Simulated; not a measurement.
# Alloy of HfS2 and HfSe2 (10 of 18 S sites exchanged), 27 atoms

Aim: relax the alloy cell and compare the gap by PBEsol and HSE06.

Method: density functional theory, PAW datasets, plane waves.

## (1) The starting cell

27 atoms (9 Hf, 10 Se, 8 S); a = 10.988 Å, b = 10.988 Å, c = 18.000 Å, α = 90.00°, β = 90.00°, γ = 120.00°. All atoms were shaken off their sites by about 0.02 Å along each axis.

Steps to follow: (2) PBEsol cell relaxation at a 3×3×1 mesh, on 1 × NVIDIA GB300 Max-Q with 8 threads of Arm Neoverse-V2; (3) HSE06 single point at a 2×2×1 mesh, on 1 × NVIDIA GB300 Max-Q with 8 threads of Arm Neoverse-V2.

As a file:

```
CELL_PARAMETERS angstrom
10.98760 0.00000 0.00000
-5.49380 9.51554 0.00000
0.00000 0.00000 18.00000
ATOMIC_POSITIONS crystal
Hf 0.99800 0.99952 0.50165
Hf 0.00060 0.33439 0.49888
Hf 0.99719 0.66829 0.50286
Hf 0.33612 0.00399 0.50133
Hf 0.33188 0.33588 0.50056
Hf 0.33102 0.66804 0.49858
Hf 0.66695 0.00321 0.49849
Hf 0.66524 0.33055 0.49945
Hf 0.66716 0.66970 0.50249
Se 0.11219 0.22395 0.58393
Se 0.10840 0.88908 0.58268
Se 0.77780 0.89235 0.58344
Se 0.22228 0.44194 0.41716
Se 0.22212 0.77772 0.41513
Se 0.55718 0.11629 0.41524
Se 0.55606 0.44555 0.41722
Se 0.55366 0.77839 0.41540
Se 0.88656 0.11141 0.41727
Se 0.88898 0.77688 0.41660
S 0.11235 0.55556 0.58281
S 0.44065 0.21992 0.58509
S 0.44719 0.55506 0.58407
S 0.44838 0.88997 0.58368
S 0.77709 0.22549 0.58320
S 0.77501 0.55656 0.58346
S 0.22411 0.11285 0.41429
S 0.88540 0.44076 0.41515
```

## (2) PBEsol relaxation of the cell and the positions

Input file in.yaml:

```yaml
crystal:
  lattice:
    - [10.987601, 0.000000, 0.000000]
    - [-5.493801, 9.515542, 0.000000]
    - [0.000000, 0.000000, 18.000000]
  atoms:
    - { symbol: Hf, position: [0.998000, 0.999523, 0.501652] }
    - { symbol: Hf, position: [0.000600, 0.334388, 0.498884] }
    - { symbol: Hf, position: [0.997193, 0.668295, 0.502862] }
    - { symbol: Hf, position: [0.336121, 0.003990, 0.501335] }
    - { symbol: Hf, position: [0.331876, 0.335883, 0.500559] }
    - { symbol: Hf, position: [0.331020, 0.668041, 0.498578] }
    - { symbol: Hf, position: [0.666946, 0.003215, 0.498488] }
    - { symbol: Hf, position: [0.665238, 0.330551, 0.499454] }
    - { symbol: Hf, position: [0.667157, 0.669702, 0.502492] }
    - { symbol: Se, position: [0.112189, 0.223953, 0.583932] }
    - { symbol: Se, position: [0.108402, 0.889076, 0.582677] }
    - { symbol: Se, position: [0.777803, 0.892347, 0.583439] }
    - { symbol: Se, position: [0.222278, 0.441938, 0.417157] }
    - { symbol: Se, position: [0.222122, 0.777721, 0.415128] }
    - { symbol: Se, position: [0.557183, 0.116293, 0.415240] }
    - { symbol: Se, position: [0.556059, 0.445554, 0.417224] }
    - { symbol: Se, position: [0.553662, 0.778395, 0.415397] }
    - { symbol: Se, position: [0.886556, 0.111409, 0.417268] }
    - { symbol: Se, position: [0.888980, 0.776882, 0.416603] }
    - { symbol: S, position: [0.112354, 0.555559, 0.582807] }
    - { symbol: S, position: [0.440654, 0.219919, 0.585087] }
    - { symbol: S, position: [0.447186, 0.555063, 0.584073] }
    - { symbol: S, position: [0.448377, 0.889965, 0.583679] }
    - { symbol: S, position: [0.777086, 0.225489, 0.583204] }
    - { symbol: S, position: [0.775011, 0.556559, 0.583457] }
    - { symbol: S, position: [0.224110, 0.112845, 0.414287] }
    - { symbol: S, position: [0.885396, 0.440760, 0.415153] }
kpoints:
  mp_grid: { grid: [3, 3, 1] }
hamiltonian:
  xc: pbesol
scf:
  occupations: { method: fermi_dirac, width: 0.01 }
relax:
  f_tol: 0.03
  max_steps: 80
  escape_saddle: false
  adjacent_minimum: "off"
  cell: { fix: [c, alpha, beta] }
output:
  forces: true
  eigenvalues: true
  populations: true
```

The run is started by

```bash
$ dft run in.yaml --threads 8 --pin off --max-ram 118750MiB --runs-dir r --events-out ev --progress --plain --backend cuda --devices 0,
```

Only the run's report was kept, not its log:

```
                           item             value
                    plane waves             36829
                       k points                 5
                          bands               266
                      electrons               442
SCF iterations of the last step                 6
               free energy (eV)      -201741.9134
        E at zero smearing (eV)      -201741.9134
              Fermi energy (eV)            -0.034
           largest force (eV/Å)  0.004 on atom 21
                 pressure (GPa)              0.00
```

Wall time 29 s (1 × NVIDIA GB300 Max-Q with 8 threads of Arm Neoverse-V2, shared host); peak host memory 2.9 GiB.

The walk (solves on a freshly chosen basis count as rows, and their energies jump a little):

```
accepted step  energy change (eV)  largest force component (eV/Å)  SCF cycles  pressure (GPa)
            1               0.000                           1.805           9            0.24
            2              -0.966                           0.950           8           -0.17
            3              -1.193                           0.126           8            0.06
            4              -1.201                           0.035           7            0.00
            5              -1.202                           0.004           7            0.00
            6              -1.201                           0.004           6            0.00
```

Largest shifts, less the median shift:

```
atom  shift (Å)      dx      dy      dz
 S26      0.204  -0.027  -0.009   0.202
Se11      0.177   0.045  -0.017   0.170
 S27      0.159   0.011   0.047   0.151
Se10      0.152  -0.022   0.028   0.147
Se12      0.140  -0.008  -0.032   0.136
 S21      0.103   0.047   0.049  -0.077
 S22      0.093  -0.048   0.018  -0.077
 S23      0.085  -0.047  -0.005  -0.070
```

|  | before | after | change |
| --- | --- | --- | --- |
| a (Å) | 10.988 | 10.978 | -0.08 % |
| b (Å) | 10.988 | 10.978 | -0.08 % |
| c (Å) | 18.000 | 18.000 | +0.00 % |
| volume (Å³/atom) | 69.702 | 69.585 | -0.17 % |

Top filled level -0.373 eV, lowest empty level 0.316 eV: 0.69 eV apart at a 3×3×1 mesh.

The top filled level lies 5.75 eV and the lowest empty level 5.06 eV below the vacuum level.

## (3) HSE06 on the final geometry

Input file in.yaml:

```yaml
crystal:
  lattice:
    - [10.978443, 0.000012, 0.000000]
    - [-5.489212, 9.507488, 0.000000]
    - [0.000000, 0.000000, 18.000000]
  atoms:
    - { symbol: Hf, position: [0.001840, 0.001983, 0.502598] }
    - { symbol: Hf, position: [0.997963, 0.336445, 0.501935] }
    - { symbol: Hf, position: [0.997986, 0.663695, 0.501926] }
    - { symbol: Hf, position: [0.333995, 0.002791, 0.502084] }
    - { symbol: Hf, position: [0.333938, 0.333316, 0.502056] }
    - { symbol: Hf, position: [0.333037, 0.667606, 0.501439] }
    - { symbol: Hf, position: [0.664970, 0.001630, 0.501687] }
    - { symbol: Hf, position: [0.668071, 0.335085, 0.501751] }
    - { symbol: Hf, position: [0.664952, 0.665386, 0.501743] }
    - { symbol: Se, position: [0.111242, 0.226495, 0.591184] }
    - { symbol: Se, position: [0.111207, 0.886846, 0.591181] }
    - { symbol: Se, position: [0.775002, 0.888577, 0.590045] }
    - { symbol: Se, position: [0.220451, 0.442805, 0.412335] }
    - { symbol: Se, position: [0.220450, 0.779787, 0.412338] }
    - { symbol: Se, position: [0.554654, 0.112847, 0.411660] }
    - { symbol: Se, position: [0.554683, 0.443932, 0.411662] }
    - { symbol: Se, position: [0.556326, 0.779185, 0.411879] }
    - { symbol: Se, position: [0.890363, 0.112207, 0.413646] }
    - { symbol: Se, position: [0.890325, 0.780236, 0.413663] }
    - { symbol: S, position: [0.113243, 0.557682, 0.579612] }
    - { symbol: S, position: [0.447155, 0.224647, 0.579862] }
    - { symbol: S, position: [0.443380, 0.556483, 0.578835] }
    - { symbol: S, position: [0.443421, 0.889031, 0.578840] }
    - { symbol: S, position: [0.775844, 0.222243, 0.579483] }
    - { symbol: S, position: [0.775844, 0.555676, 0.579499] }
    - { symbol: S, position: [0.220743, 0.111414, 0.424559] }
    - { symbol: S, position: [0.888478, 0.445287, 0.422616] }
kpoints:
  mp_grid: { grid: [2, 2, 1] }
hamiltonian:
  xc: hse06
scf:
  occupations: { method: fermi_dirac, width: 0.01 }
output:
  forces: true
  eigenvalues: true
  populations: true
  eigenstates: { kpoints: [[0, 0, 0]], e_range: [-4.0, 4.0], localisation: true }
```

The run is started by

```bash
$ dft run in.yaml --threads 8 --pin off --max-ram 118750MiB --runs-dir r --events-out ev --progress --plain --backend cuda --devices 0,
```

Only the run's report was kept, not its log:

```
                   item             value
            plane waves             36829
               k points                 4
                  bands               266
              electrons               442
         SCF iterations                28
   outer exchange loops                 3
       free energy (eV)      -203463.1376
E at zero smearing (eV)      -203463.1376
      Fermi energy (eV)            -0.141
   largest force (eV/Å)  0.179 on atom 25
```

Wall time 79 s (1 × NVIDIA GB300 Max-Q with 8 threads of Arm Neoverse-V2, shared host); peak host memory 6.5 GiB.

At a 2×2×1 mesh the filled levels end at -0.872 eV and the empty ones begin at 0.594 eV, a spacing of 1.47 eV.

On these atoms HSE06 leaves forces up to 0.18 eV/Å (on S25), as they were relaxed at another level of theory (and may have been on other k points).

Planar mean of the electrostatic potential energy along c, from the vacuum level:

(z (Å), v (eV)): (0.00, 0.00), (0.29, 0.00), (0.58, 0.00), (0.86, 0.00), (1.15, 0.00), (1.58, 0.00), (1.87, 0.01), (2.16, 0.01), (2.45, 0.01), (2.74, 0.01), (3.02, 0.01), (3.31, 0.01), (3.60, 0.01), (3.89, 0.01), (4.18, 0.01), (4.61, 0.01), (4.90, 0.00), (5.18, -0.02), (5.47, -0.08), (5.76, -0.22), (6.05, -0.56), (6.34, -1.41), (6.62, -3.62), (6.91, -6.20), (7.20, -7.95), (7.63, -9.57), (7.92, -10.64), (8.21, -11.59), (8.50, -13.48), (8.78, -15.59), (9.07, -16.18), (9.36, -15.33), (9.65, -13.34), (9.94, -12.26), (10.22, -11.44), (10.66, -9.58), (10.94, -7.33), (11.23, -4.23), (11.52, -1.94), (11.81, -0.77), (12.10, -0.32), (12.38, -0.14), (12.67, -0.06), (12.96, -0.03), (13.25, -0.02), (13.68, -0.01), (13.97, -0.01), (14.26, -0.01), (14.54, -0.01), (14.83, -0.01), (15.12, -0.01), (15.41, -0.01), (15.70, -0.01), (15.98, -0.01), (16.27, 0.00), (16.70, 0.00), (16.99, 0.00), (17.28, 0.00), (17.57, 0.00), (17.86, 0.00)

The top filled level lies 6.30 eV and the lowest empty level 4.84 eV below the vacuum level.

## (4) Summary of results

| level | time | k points | top filled to lowest empty (eV) | top filled below vacuum (eV) |
| --- | --- | --- | --- | --- |
| PBEsol, relaxation | 29 s (GPU) | 3×3×1 | 0.69 | 5.75 |
| HSE06 | 79 s (GPU) | 2×2×1 | 1.47 | 6.30 |

| quantity | value |
| --- | --- |
| relaxation | 6 recorded steps, 1.20 eV gained |
| largest shift | 0.20 Å (S26) |
| relaxed cell | a = 10.978 Å, b = 10.978 Å, c = 18.000 Å, α = 90.00°, β = 90.00°, γ = 120.00° |

**Reading.** The relaxation lowers the energy by 1.20 eV; the largest shift is 0.20 Å (S26), while the volume changes by -0.2 %. Rows on different k points differ by sampling as well as by level. Spin–orbit coupling is left out, which matters for the band edges of the heavier elements here.
